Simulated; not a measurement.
**TaPbSe3: a trial structure relaxed**

Where does TaPbSe3 go from the start given, cubic perovskite type (Pm-3m, No. 221)?

Method: DFT r2SCAN, scalar-relativistic, plane waves, PAW.

1 further run of the same task is left out (set aside as unsound or not needed).

## (1) The structure to begin with

The structure is cubic, space group Pm-3m (No. 221). The conventional cell has a = 4.923 Å, b = 4.923 Å, c = 4.923 Å, α = 90.00°, β = 90.00°, γ = 90.00°. Ta (site symmetry m-3m) has 12 Se at 3.48 Å in its first shell of neighbours. Pb (site symmetry m-3m) has 6 Se at 2.46 Å in its first shell of neighbours. Se (site symmetry 4/mmm) has 2 Pb at 2.46 Å and 4 Ta at 3.48 Å in its first shell of neighbours.

Structure file:

```xyz
5
Lattice="4.9234 0.0000 0.0000 0.0000 4.9234 0.0000 0.0000 0.0000 4.9234" Properties=species:S:1:pos:R:3 pbc="T T T"
Ta    0.0000    0.0000    0.0000
Pb    2.4617    2.4617    2.4617
Se    0.0000    2.4617    2.4617
Se    2.4617    0.0000    2.4617
Se    2.4617    2.4617    0.0000
```

## (2) A first look at the start

input.yaml

```yaml
crystal:
  lattice:
    - [4.9234280619, 0.0, 0.0]
    - [0.0, 4.9234280619, 0.0]
    - [0.0, 0.0, 4.9234280619]
  atoms:
    - { symbol: Ta, position: [0.0, 0.0, 0.0] }
    - { symbol: Pb, position: [0.5, 0.5, 0.5] }
    - { symbol: Se, position: [0.0, 0.5, 0.5] }
    - { symbol: Se, position: [0.5, 0.0, 0.5] }
    - { symbol: Se, position: [0.5, 0.5, 0.0] }
basis:
  ecutwfc: 500
kpoints:
  mp_grid: { grid: [4, 4, 4] }
hamiltonian:
  xc: r2scan
scf:
  occupations: { method: gaussian, width: 0.1 }
  lower_state_search: "off"
output:
  forces: true
  stress: true
  eigenvalues: true
```

Launch:

```
> dft run input.yaml --threads 1 --pin off --max-ram 2560MiB --backend cpu --events-out ev --progress --plain --runs-dir out
```

Standard output, shortened:

```text
Warning: RAYON_NUM_THREADS=1 ignored (pool sized by the plan → 1); use --threads N
[...]
Pseudopotentials: kind: paw
Pseudopotential: Ta, paw, valence charge 13, recommended cutoff 500 eV (meta_gga), Ta.paw
Pseudopotential: Pb, paw, valence charge 14, recommended cutoff 500 eV (meta_gga), Pb.paw
Pseudopotential: Se, paw, valence charge 16, recommended cutoff 500 eV (meta_gga), Se.paw
Functional definition: r2SCAN
[...]
Crystal: 5 atoms, lattice volume = 119.345 Å³
Basis set: ecut = 500 eV, 2969 PW (Γ), exchange–correlation on 144×144×144 points (64 copies of the dense FFT grid, shifted against one another)
Bands: 45, of which v1, the nominal top of the filled ones, is band 38 counted from 1 (37 counted from 0)
Symmetry: 48 space group operations
Space group: Pm-3m (ITA 221), of the structure as read, at distance tolerance 4.9e-5 Å
k-points: 10 of 64
[...]
SCF iter   1: F=-38291.680566 eV  HF=-38291.768082 eV  |F-HF|=8.75e-2  |Δ(HF+E_count)|=         —  Δρ=8.64e-3  dr2=2.12e-1  dr2_τ=3.93e-2  ethr=1.77e-3  ⟨swp⟩=7.1  Hψ=1815  notcnv=0
[...]
SCF iter   9: F=-38291.835277 eV  HF=-38291.835277 eV  |F-HF|=1.60e-8  |Δ(HF+E_count)|=   2.46e-7  Δρ=5.68e-6  dr2=3.35e-8  dr2_τ=2.12e-9  ethr=1.33e-10  ⟨swp⟩=9.7  Hψ=2480  notcnv=0
[...]
SCF converged after 9 iterations
Free energy (F): -38291.835277 eV
[...]
E sigma→0 (E₀):  -38291.814328 eV
Entropy (-TS):   -0.041900 eV (-8.380 meV/atom)
Fermi energy:    11.268690 eV
[...]
--- Forces (eV/Å), atoms counted from 1 ---
  atom   1  Ta    -0.00000000     0.00000000    -0.00000000
  atom   2  Pb     0.00000000     0.00000000     0.00000000
  atom   3  Se     0.00000000     0.00000000     0.00000000
  atom   4  Se    -0.00000000    -0.00000000     0.00000000
  atom   5  Se     0.00000000     0.00000000    -0.00000000
[...]
--- Stress (GPa, compression-positive) ---
       14.486381       0.000000       0.000000
       -0.000000      14.486381       0.000000
        0.000000       0.000000      14.486381
  P = ⅓ Tr σ = 14.4864 GPa (144.864 kbar)
--- Band table (eV; the first three rows and the last of 10) ---
[...]
```

Wall time 11 s (1 thread of Arm Neoverse V1, shared host); peak memory 0.6 GiB.

Read-out: pressure 14.5 GPa, largest force 0.00 eV/Å, gap on this mesh none (metal). With stress or forces this large, a rough relaxation on a coarse mesh goes ahead of the careful one.

## (3) Rough relaxation on the coarse mesh

input.yaml

```yaml
crystal:
  lattice:
    - [4.9234280619, 0.0, 0.0]
    - [0.0, 4.9234280619, 0.0]
    - [0.0, 0.0, 4.9234280619]
  atoms:
    - { symbol: Ta, position: [0.0, 0.0, 0.0], spin: 2.51 }
    - { symbol: Pb, position: [0.5, 0.5, 0.5] }
    - { symbol: Se, position: [0.0, 0.5, 0.5], spin: -0.15 }
    - { symbol: Se, position: [0.5, 0.0, 0.5], spin: -0.15 }
    - { symbol: Se, position: [0.5, 0.5, 0.0], spin: -0.15 }
basis:
  ecutwfc: 500
kpoints:
  mp_grid: { grid: [4, 4, 4] }
hamiltonian:
  xc: r2scan
scf:
  occupations: { method: gaussian, width: 0.1 }
  lower_state_search: "off"
output:
  forces: true
  stress: true
  eigenvalues: true
  populations: true
magnetization:
  spin_polarized: true
relax:
  adjacent_minimum: "off"
  f_tol: 0.04
  max_steps: 70
  cell: { stress_tol: 0.4 }
```

Launch:

```
> dft run input.yaml --threads 1 --pin off --max-ram 2560MiB --backend cpu --events-out ev --progress --plain --runs-dir out
```

Standard output:

```text
Warning: RAYON_NUM_THREADS=1 ignored (pool sized by the plan → 1); use --threads N
Engine: dft, aarch64-unknown-linux-gnu
[... 5 set-up lines as earlier in the session ...]
  parameter k0 = 0.174
  parameter k1 = 0.065
  parameter a1 = 4.9479
  exchange = r2scan_x(k0 = k0, k1 = k1, a1 = a1)
  correlation = r2scan_c
Crystal: 5 atoms, lattice volume = 119.345 Å³
Basis set: ecut = 500 eV, 2969 PW (Γ), exchange–correlation on 144×144×144 points (64 copies of the dense FFT grid, shifted against one another)
Bands: 47, of which v1, the nominal top of the filled ones, is band 38 counted from 1 (37 counted from 0)
[... 2 set-up lines as earlier in the session ...]
Magnetic group: BNS 221.92 (UNI 1594), of the structure as read, at distance tolerance 4.9e-5 Å
k-points: 10 of 64
Non-local potential: Ta, projectors of the file, l = 0: 3, l = 1: 2, l = 2: 2, l = 3: 1
Non-local potential: Pb, projectors of the file, l = 0: 2, l = 1: 2, l = 2: 2, l = 3: 2
Non-local potential: Se, projectors of the file, l = 0: 2, l = 1: 2, l = 2: 3, l = 3: 1
PAW form: soft (Blöchl's): semilocal exchange-correlation on the pseudo side does not see the compensation charge
PAW frozen core: Ta, regenerated for the run's functional (the file was generated under x = pbe(κ = 0.804, μ = 0.2195149727645171), c = pbe(β = 0.06672455060314922))
PAW frozen core: Pb, regenerated for the run's functional (the file was generated under x = pbe(κ = 0.804, μ = 0.2195149727645171), c = pbe(β = 0.06672455060314922))
PAW frozen core: Se, regenerated for the run's functional (the file was generated under x = pbe(κ = 0.804, μ = 0.2195149727645171), c = pbe(β = 0.06672455060314922))
PAW one-centre angular grid: Ta, 590 points (default); XC on 160 Gauss nodes
PAW one-centre angular grid: Pb, 590 points (default); XC on 160 Gauss nodes
PAW one-centre angular grid: Se, 590 points (default); XC on 160 Gauss nodes
Initial density: superposition of atomic densities (chi_scale 0.1, normalization cell, long waves kept (reshape's long-wave potential 0.00 eV rms))
Starting moments: Σ|m| = 2.96 μB on 4 of 5 sites
Initial wavefunctions: pseudopotential atomic-orbital guess
Functional: x = r2scan, c = r2scan; τ floored in thin density (d = 2e-4 eV/Å³)
SCF iter   1: F=-38286.822209 eV  HF=-38292.367491 eV  |F-HF|=5.55e0  |Δ(HF+E_count)|=         —  Δρ=3.92e-2 (↑2.69e-2 ↓3.92e-2)  dr2=7.19e0  dr2_τ=9.84e-2  dr2_m=6.43e-1  M=2.546 μB ∫|m|=3.413 μB  β_m=0.30  ethr=3.10e-3  ⟨swp⟩=7.0  Hψ=3806  notcnv=0
preconditioner: auto → Kerker (q_TF=auto, 2.525 Å⁻¹)  [metal: Δε(μ)=0.069 eV  Ē_g=11.587 eV  σ=0.100 eV  W_gap=0.35  n_scr=26 (ndim 8)  ℏωp=20.7 eV  f_vac=0.000  D(μ)=3.93/eV (n_scr^D=26)]
spin=Collinear: Kerker preconditioning applied to the charge; magnetization (m = ρ↑ − ρ↓) channel mixes plain (no charge-response kernel on spin).
SCF iter   2: F=-38292.069082 eV  HF=-38292.216154 eV  |F-HF|=1.47e-1  |Δ(HF+E_count)|=   1.51e-1  Δρ=2.80e-2 (↑1.79e-2 ↓2.80e-2)  dr2=9.83e-1  dr2_τ=6.60e-2  dr2_m=4.17e-1  M=2.128 μB ∫|m|=2.933 μB  β_m=0.30  ethr=3.10e-3  ⟨swp⟩=2.7  Hψ=1405  notcnv=0  defer=50  κ⁻¹=1.0e0(r=1)
SCF iter   3: F=-38292.311544 eV  HF=-38292.375361 eV  |F-HF|=6.38e-2  |Δ(HF+E_count)|=   1.59e-1  Δρ=2.02e-2 (↑1.38e-2 ↓2.02e-2)  dr2=5.52e-1  dr2_τ=8.99e-3  dr2_m=2.27e-1  M=2.125 μB ∫|m|=3.035 μB  β_m=0.30  ethr=1.31e-3  ⟨swp⟩=2.7  Hψ=1153  notcnv=0  defer=50  κ⁻¹=1.2e-2(r=2)
SCF iter   4: F=-38292.526671 eV  HF=-38292.432460 eV  |F-HF|=9.42e-2  |Δ(HF+E_count)|=   5.71e-2  Δρ=1.31e-2 (↑1.31e-2 ↓1.03e-2)  dr2=6.62e-2  dr2_τ=8.45e-3  dr2_m=1.41e-1  M=2.125 μB ∫|m|=2.977 μB  β_m=0.30  ethr=7.37e-4  ⟨swp⟩=3.0  Hψ=1581  notcnv=0  defer=49  κ⁻¹=3.4e-4(r=3)
SCF iter   5: F=-38292.577930 eV  HF=-38292.490064 eV  |F-HF|=8.79e-2  |Δ(HF+E_count)|=   5.76e-2  Δρ=8.90e-3 (↑8.90e-3 ↓7.47e-3)  dr2=1.27e-2  dr2_τ=2.21e-3  dr2_m=7.09e-2  M=2.125 μB ∫|m|=3.116 μB  β_m=1.00  ethr=8.82e-5  ⟨swp⟩=3.0  Hψ=2007  notcnv=0  defer=49  κ⁻¹=2.0e-4(r=4)
SCF iter   6: F=-38292.618941 eV  HF=-38292.608932 eV  |F-HF|=1.00e-2  |Δ(HF+E_count)|=   1.19e-1  Δρ=4.28e-3 (↑4.28e-3 ↓1.38e-3)  dr2=1.94e-2  dr2_τ=3.54e-4  dr2_m=6.49e-3  M=2.127 μB ∫|m|=3.356 μB  β_m=1.00  ethr=1.69e-5  ⟨swp⟩=2.6  Hψ=1906  notcnv=0  defer=49  κ⁻¹=4.6e-5(r=5)
SCF iter   7: F=-38292.626108 eV  HF=-38292.631017 eV  |F-HF|=4.91e-3  |Δ(HF+E_count)|=   2.21e-2  Δρ=3.89e-3 (↑3.89e-3 ↓1.32e-3)  dr2=2.76e-2  dr2_τ=1.16e-4  dr2_m=2.55e-3  M=2.133 μB ∫|m|=3.467 μB  β_m=1.00  ethr=1.69e-5  ⟨swp⟩=2.0  Hψ=1897  notcnv=0  defer=51  κ⁻¹=1.9e-5(r=6)
SCF iter   8: F=-38292.612629 eV  HF=-38292.638252 eV  |F-HF|=2.56e-2  |Δ(HF+E_count)|=   7.24e-3  Δρ=4.06e-3 (↑4.06e-3 ↓1.96e-3)  dr2=4.94e-2  dr2_τ=1.58e-4  dr2_m=1.77e-3  M=2.139 μB ∫|m|=3.542 μB  β_m=1.00  ethr=1.69e-5  ⟨swp⟩=2.0  Hψ=1062  notcnv=0  defer=51  κ⁻¹=1.3e-5(r=7)
SCF iter   9: F=-38292.581662 eV  HF=-38292.625976 eV  |F-HF|=4.43e-2  |Δ(HF+E_count)|=   1.23e-2  Δρ=5.54e-3 (↑5.54e-3 ↓3.70e-3)  dr2=9.39e-2  dr2_τ=2.83e-4  dr2_m=2.43e-3  M=2.141 μB ∫|m|=3.602 μB  β_m=1.00  ethr=1.69e-5  ⟨swp⟩=2.6  Hψ=1707  notcnv=0  defer=51  κ⁻¹=1.4e-6(r=8)
SCF iter  10: F=-38292.532877 eV  HF=-38292.614624 eV  |F-HF|=8.17e-2  |Δ(HF+E_count)|=   1.14e-2  Δρ=6.49e-3 (↑6.49e-3 ↓4.55e-3)  dr2=1.52e-1  dr2_τ=4.05e-4  dr2_m=3.34e-3  M=2.145 μB ∫|m|=3.672 μB  β_m=1.00  ethr=1.69e-5  ⟨swp⟩=1.6  Hψ=1205  notcnv=0  defer=51  κ⁻¹=4.5e-6(r=8)
SCF iter  11: F=-38292.514535 eV  HF=-38292.644492 eV  |F-HF|=1.30e-1  |Δ(HF+E_count)|=   2.99e-2  Δρ=5.06e-3 (↑5.06e-3 ↓2.68e-3)  dr2=1.60e-1  dr2_τ=1.36e-4  dr2_m=2.07e-3  M=2.151 μB ∫|m|=3.735 μB  β_m=1.00  ethr=1.69e-5  ⟨swp⟩=2.2  Hψ=1719  notcnv=0  defer=51  κ⁻¹=5.2e-6(r=8)
SCF iter  12: F=-38292.612587 eV  HF=-38292.642015 eV  |F-HF|=2.94e-2  |Δ(HF+E_count)|=   2.48e-3  Δρ=3.21e-3 (↑1.49e-3 ↓3.21e-3)  dr2=4.55e-2  dr2_τ=6.60e-4  dr2_m=1.39e-3  M=2.147 μB ∫|m|=3.641 μB  β_m=0.30  ethr=1.69e-5  ⟨swp⟩=2.3  Hψ=1754  notcnv=0  defer=51  κ⁻¹=2.7e-5(r=8)
SCF iter  13: F=-38292.637394 eV  HF=-38292.643040 eV  |F-HF|=5.65e-3  |Δ(HF+E_count)|=   1.02e-3  Δρ=2.31e-3 (↑5.41e-4 ↓2.31e-3)  dr2=1.25e-2  dr2_τ=1.73e-4  dr2_m=1.64e-3  M=2.146 μB ∫|m|=3.592 μB  β_m=1.20  ethr=1.69e-5  ⟨swp⟩=1.8  Hψ=1070  notcnv=0  defer=51
Mixer restart at iter 13: flushing history
spin-set hold released at iteration 13 (site moments contracting): the magnetisation degrees of freedom join the quasi-Newton model from the next iteration; the mixer history was flushed
SCF iter  14: F=-38292.649140 eV  HF=-38292.648038 eV  |F-HF|=1.10e-3  |Δ(HF+E_count)|=   5.00e-3  Δρ=8.35e-4 (↑5.71e-4 ↓8.35e-4)  dr2=3.37e-4  dr2_τ=1.61e-4  dr2_m=4.76e-4  M=2.148 μB ∫|m|=3.516 μB  β_m=1.20  ethr=1.66e-5  ⟨swp⟩=2.1  Hψ=1610  notcnv=0  defer=51  κ⁻¹=1.0e0(r=1)
SCF iter  15: F=-38292.649865 eV  HF=-38292.649960 eV  |F-HF|=9.48e-5  |Δ(HF+E_count)|=   1.92e-3  Δρ=5.83e-4 (↑5.83e-4 ↓1.56e-4)  dr2=6.21e-4  dr2_τ=1.77e-5  dr2_m=1.05e-4  M=2.144 μB ∫|m|=3.453 μB  β_m=1.20  ethr=4.49e-7  ⟨swp⟩=2.9  Hψ=1883  notcnv=0  defer=51  κ⁻¹=1.5e-2(r=2)
SCF iter  16: F=-38292.650280 eV  HF=-38292.650258 eV  |F-HF|=2.22e-5  |Δ(HF+E_count)|=   2.98e-4  Δρ=3.16e-4 (↑3.16e-4 ↓1.05e-4)  dr2=2.06e-4  dr2_τ=3.85e-6  dr2_m=2.05e-5  M=2.142 μB ∫|m|=3.432 μB  β_m=1.20  ethr=4.49e-7  ⟨swp⟩=2.1  Hψ=1495  notcnv=0  defer=51  κ⁻¹=4.2e-3(r=3)
SCF iter  17: F=-38292.650414 eV  HF=-38292.650372 eV  |F-HF|=4.19e-5  |Δ(HF+E_count)|=   1.15e-4  Δρ=1.21e-4 (↑1.21e-4 ↓9.09e-5)  dr2=3.05e-5  dr2_τ=1.70e-7  dr2_m=5.62e-7  M=2.140 μB ∫|m|=3.423 μB  β_m=1.20  ethr=2.74e-7  ⟨swp⟩=2.0  Hψ=1594  notcnv=0  defer=51  κ⁻¹=5.3e-4(r=4)
SCF iter  18: F=-38292.650421 eV  HF=-38292.650402 eV  |F-HF|=1.90e-5  |Δ(HF+E_count)|=   2.96e-5  Δρ=7.78e-5 (↑7.17e-5 ↓7.78e-5)  dr2=1.75e-5  dr2_τ=6.67e-8  dr2_m=1.09e-7  M=2.140 μB ∫|m|=3.425 μB  β_m=1.20  ethr=4.07e-8  ⟨swp⟩=2.0  Hψ=1095  notcnv=0  defer=51  κ⁻¹=2.0e-4(r=5)
SCF iter  19: F=-38292.650424 eV  HF=-38292.650423 eV  |F-HF|=1.19e-6  |Δ(HF+E_count)|=   2.10e-5  Δρ=2.55e-5 (↑2.55e-5 ↓2.00e-5)  dr2=2.04e-6  dr2_τ=3.80e-8  dr2_m=1.28e-7  M=2.140 μB ∫|m|=3.426 μB  β_m=1.20  ethr=2.33e-8  ⟨swp⟩=2.0  Hψ=1652  notcnv=0  defer=51  κ⁻¹=6.3e-5(r=6)
SCF iter  20: F=-38292.650424 eV  HF=-38292.650423 eV  |F-HF|=1.43e-6  |Δ(HF+E_count)|=   1.43e-7  Δρ=2.05e-5 (↑2.05e-5 ↓2.02e-5)  dr2=1.01e-6  dr2_τ=9.71e-9  dr2_m=6.10e-9  M=2.140 μB ∫|m|=3.426 μB  β_m=1.20  ethr=2.72e-9  ⟨swp⟩=2.5  Hψ=1665  notcnv=0  defer=51  κ⁻¹=1.3e-5(r=7)
SCF iter  21: F=-38292.650424 eV  HF=-38292.650424 eV  |F-HF|=5.29e-7  |Δ(HF+E_count)|=   1.15e-6  Δρ=1.13e-5 (↑1.04e-5 ↓1.13e-5)  dr2=3.39e-7  dr2_τ=2.64e-9  dr2_m=3.01e-9  M=2.140 μB ∫|m|=3.426 μB  β_m=1.20  ethr=1.35e-9  ⟨swp⟩=2.0  Hψ=1324  notcnv=0  defer=51  κ⁻¹=7.8e-6(r=8)
SCF iter  22: F=-38292.650425 eV  HF=-38292.650425 eV  |F-HF|=2.30e-8  |Δ(HF+E_count)|=   6.36e-7  Δρ=3.59e-6 (↑3.59e-6 ↓3.09e-6)  dr2=2.91e-8  dr2_τ=7.12e-10  dr2_m=9.42e-10  M=2.140 μB ∫|m|=3.426 μB  ethr=1.33e-10  ⟨swp⟩=11.3  Hψ=5090  notcnv=0
SCF 1 converged in 22 iterations: F = -38292.650425 eV  dr2 = 2.91e-8
relax step   1: F+E_penalty+E_count = -38292.65042452 eV  Δ(F+E_penalty+E_count) = +0.000e0 eV  max|allowed force component| = 2.093e-28 eV/Å  Δτ_max = 0.0000 Å  P = +16.720 GPa  Ω = 119.345 Å³  (22 SCF iters, dr2 threshold 1.00e-7 eV, accepted)
[... 22 lines left out ...]
relax step   2: F+E_penalty+E_count = -38293.72213369 eV  Δ(F+E_penalty+E_count) = -1.072e0 eV  max|allowed force component| = 1.218e-28 eV/Å  Δτ_max = 0.0000 Å  P = +3.654 GPa  Ω = 137.663 Å³  energy of the carried Pulay correction = -1.450e-3 eV  (13 SCF iters, dr2 threshold 5.00e-7 eV, accepted)
[... 17 lines left out ...]
relax step   3: F+E_penalty+E_count = -38293.80991283 eV  Δ(F+E_penalty+E_count) = -8.778e-2 eV  max|allowed force component| = 4.481e-29 eV/Å  Δτ_max = 0.0000 Å  P = +1.043 GPa  Ω = 143.827 Å³  energy of the carried Pulay correction = -1.893e-3 eV  (11 SCF iters, dr2 threshold 5.00e-7 eV, accepted)
[... 15 lines left out ...]
relax step   4: F+E_penalty+E_count = -38293.81906173 eV  Δ(F+E_penalty+E_count) = -9.149e-3 eV  max|allowed force component| = 2.719e-29 eV/Å  Δτ_max = 0.0000 Å  P = +0.117 GPa  Ω = 146.445 Å³  energy of the carried Pulay correction = -2.075e-3 eV  (10 SCF iters, dr2 threshold 5.00e-7 eV, accepted)
[... 16 lines left out ...]
relax step   5: F+E_penalty+E_count = -38293.82224838 eV  Δ(F+E_penalty+E_count) = -3.187e-3 eV  max|allowed force component| = 1.304e-29 eV/Å  Δτ_max = 0.0000 Å  P = +0.130 GPa  Ω = 146.445 Å³  stress off target by 1.30e-1 GPa  SCF on the basis re-selected at this cell (its energy is not comparable with the rows above)  (10 SCF iters)
basis re-selected at this cell: Δ(F+E_penalty+E_count) = -3.187e-3 eV, ΔP = +0.013 GPa vs the last step (what re-selecting the basis moved, of the pressure what is left beyond the Pulay correction that the steps carried, after the strain that the cell walked since its last selection, with what the two solves' SCF thresholds leave and, on support functions, any second-order correction that the steps lacked; it is no measure of the basis error at this ecutwfc). The dense FFT grid was sized anew with the basis: this SCF ran on 40×40×40 points, the steps before it on 36×36×36, so part of this shift can come from that change (see relax.cell in the input reference). This SCF's stress stands 1.30e-1 GPa from its target on what of the cell is left free (relax.cell.stress_tol is 4.00e-1 GPa) and its largest allowed force component is 1.30e-29 eV/Å (relax.f_tol is 4.00e-2 eV/Å): within both
SCF converged after 10 iterations
Stability not checked: this state was not tested for a lower state beside it, because the mixer in use, unlike msr1, does not test its closes by its own steps (another_mixer; see scf.mixing.algorithm and scf.lower_state_search)
Magnetization: 2.1563 μB (38.5781 up, 36.4219 down)
Absolute magnetization: 3.9735 μB (∫|ρ↑−ρ↓|, with the PAW one-centre terms)
Spin contamination: 0.5430 ħ² per cell (⟨S²⟩ above its minimum at these occupations)
Per-site moments (μB) at R_I (Å): [(2.6267678845699023, 1.537449838518702), (-0.009473790375216465, 1.0871412065507366), (-0.21421071938061265, 1.0871412065507366), (-0.21421071938061273, 1.0871412065507366), (-0.21421071938061267, 1.0871412065507366)]
Free energy (F): -38293.822248 eV
Harris-Foulkes:  -38293.822248 eV  (|F-HF|=1.46e-11)
Internal energy: -38293.807497 eV  (E = F + TS)
E sigma→0 (E₀):  -38293.814872 eV
Entropy (-TS):   -0.014752 eV (-2.950 meV/atom)
Fermi energy:    7.808495 eV
--- Per-component energies (eV) ---
  E_band       = -1534.982551
  E_kinetic    = 1008.650870
  E_local      = -10084.084849  (includes V_loc(G=0)·N_el)
  E_nonlocal   = -1419.347839
  E_hartree    = 4724.070227
  E_xc         = -701.057323
  E_vxc        = -676.379507  (∫ρ·V_xc dr)
  E_paw        = -24635.914498  (= ΣΔE_a)
  E_vpaw       = 150.320366  (= ΣTr[D̂ρ^β])
  E_aug_tail   = -0.000544  (compensation charges beyond the density's cutoff)
  E_vtau       = 37.717766  (kinetic-family band-sum trace: ∫τ·v_τ [+ j·A + Jᵃ·Aᵃ] dr)
  E_ewald      = -7181.038453
  E_core_change = -5.085089  (= ΣΔE_core)
  E_smearing   = -0.014752  (= −TS)
  E_closure    = 0.000000  (closes the sum)
  Σ components = -38293.822248   (vs F -38293.822248, Δ=0.00e0)
--- Forces (eV/Å), atoms counted from 1 ---
  atom   1  Ta    -0.00000000     0.00000000    -0.00000000
  atom   2  Pb     0.00000000     0.00000000    -0.00000000
  atom   3  Se    -0.00000000     0.00000000     0.00000000
  atom   4  Se     0.00000000     0.00000000    -0.00000000
  atom   5  Se    -0.00000000    -0.00000000    -0.00000000
  max |Σ_I F_I| component: 1.89e-29 eV/Å
--- Stress (GPa, compression-positive) ---
        0.129911      -0.000000      -0.000000
       -0.000000       0.129911      -0.000000
       -0.000000      -0.000000       0.129911
  P = ⅓ Tr σ = 0.1299 GPa (1.299 kbar)
--- Band table (eV; the first three rows and the last of 20) ---
  k-point 0 ↑: bands = ["-63.7902", "-40.3825", "-40.3818", "-40.3818", "-40.3389", "-40.3389", "-40.3389", "-40.3374", "-40.3374", "-40.3374", "-40.2386", "-40.2386", "-40.2386", "-40.2381", "-40.2381", "-40.2375", "-29.7806", "-29.7806", "-29.7806", "-10.1472", "-10.1472", "-9.7306", "-9.7306", "-9.7306", "-6.8246", "-3.9494", "-3.9494", "2.3415", "2.6005", "2.6005", "2.6005", "6.4011", "6.6337", "6.6337", "6.6839", "6.6839", "6.6839", "6.7226", "6.7226", "6.7226", "7.5986", "7.5986", "7.5986", "14.6172", "14.6172", "14.6172", "14.7134"]
[... 3 lines left out ...]
--- Relaxed structure (4 steps of the walk, 4 accepted, 1 SCFs on fresh bases) ---
  F+E_penalty+E_count = -38293.82224838 eV   max|allowed force component| = 1.304e-29 eV/Å   (the final SCF, on the basis selected at the relaxed cell)
  cell:  # Å, volume = 146.4455 Å³
    - [5.270987668124785, -2.4716100952969525e-33, 2.0543252740130515e-33]
    - [-2.4716100952969525e-33, 5.270987668124785, -1.925929944387236e-34]
    - [2.3111159332646827e-33, -1.925929944387236e-34, 5.270987668124785]
  atoms:
    - { symbol: Ta, position: [2.5263489987038152e-36, 4.624848571310066e-36, 3.2598051596315974e-37] }
    - { symbol: Pb, position: [0.49999999999999994, 0.49999999999999994, 0.49999999999999994] }
    - { symbol: Se, position: [1.1898288836884277e-35, 0.49999999999999994, 0.49999999999999994] }
    - { symbol: Se, position: [0.49999999999999994, -4.339615619703941e-36, 0.49999999999999994] }
    - { symbol: Se, position: [0.49999999999999994, 0.49999999999999994, 3.2598051615285813e-37] }
--- Löwdin populations: 5 sites ---
  site symbol       q [e]    m [muB]
     0     Ta     12.1367     3.1133
     1     Pb     13.3851     0.0005
     2     Se     16.3963    -0.3343
     3     Se     16.3963    -0.3343
     4     Se     16.3963    -0.3343
  spilling = 0.003859 (of n_electrons = 75.000000)
```

It took 2.3 min on 1 thread of Arm Neoverse V1, shared host; peak memory 0.79 GiB.

Step by step:

```
step  energy from step 1 (eV/cell)  largest force component (eV/Å)  pressure (GPa)  volume (Å³)
   1                        0.0000                          0.0000           16.72       119.34
   2                       -1.0717                          0.0000            3.65       137.66
   3                       -1.1595                          0.0000            1.04       143.83
   4                       -1.1686                          0.0000            0.12       146.45
   5                       -1.1718                          0.0000            0.13       146.45
```

Step 1 is the start. Step 5 repeats the geometry before it on a plane-wave basis chosen anew for that cell, so its energy need not be comparable with the rows above.

|  | before | after | change |
| --- | --- | --- | --- |
| a (Å) | 4.923 | 5.271 | +7.1 % |
| b (Å) | 4.923 | 5.271 | +7.1 % |
| c (Å) | 4.923 | 5.271 | +7.1 % |
| volume (Å³/atom) | 23.87 | 29.29 | +22.7 % |
| shortest distance (Å) | 2.462 | 2.635 | +7.1 % |
| space group (0.01 Å) | Pm-3m | Pm-3m | same |

The run keeps the 48 symmetry operations of the start, so it could not have lowered the symmetry.

Per atom:

| atom | moment in the atom's sphere (μB) | Löwdin electrons |
| --- | --- | --- |
| Ta1 | 2.63 | 12.14 |
| Pb2 | -0.01 | 13.38 |
| Se3 | -0.21 | 16.40 |
| Se4 | -0.21 | 16.40 |
| Se5 | -0.21 | 16.40 |

The Löwdin counts miss 0.29 of the 75 electrons, which the atomic orbitals do not span, so they are no charges.

(Part 1 of 2 ends here.)
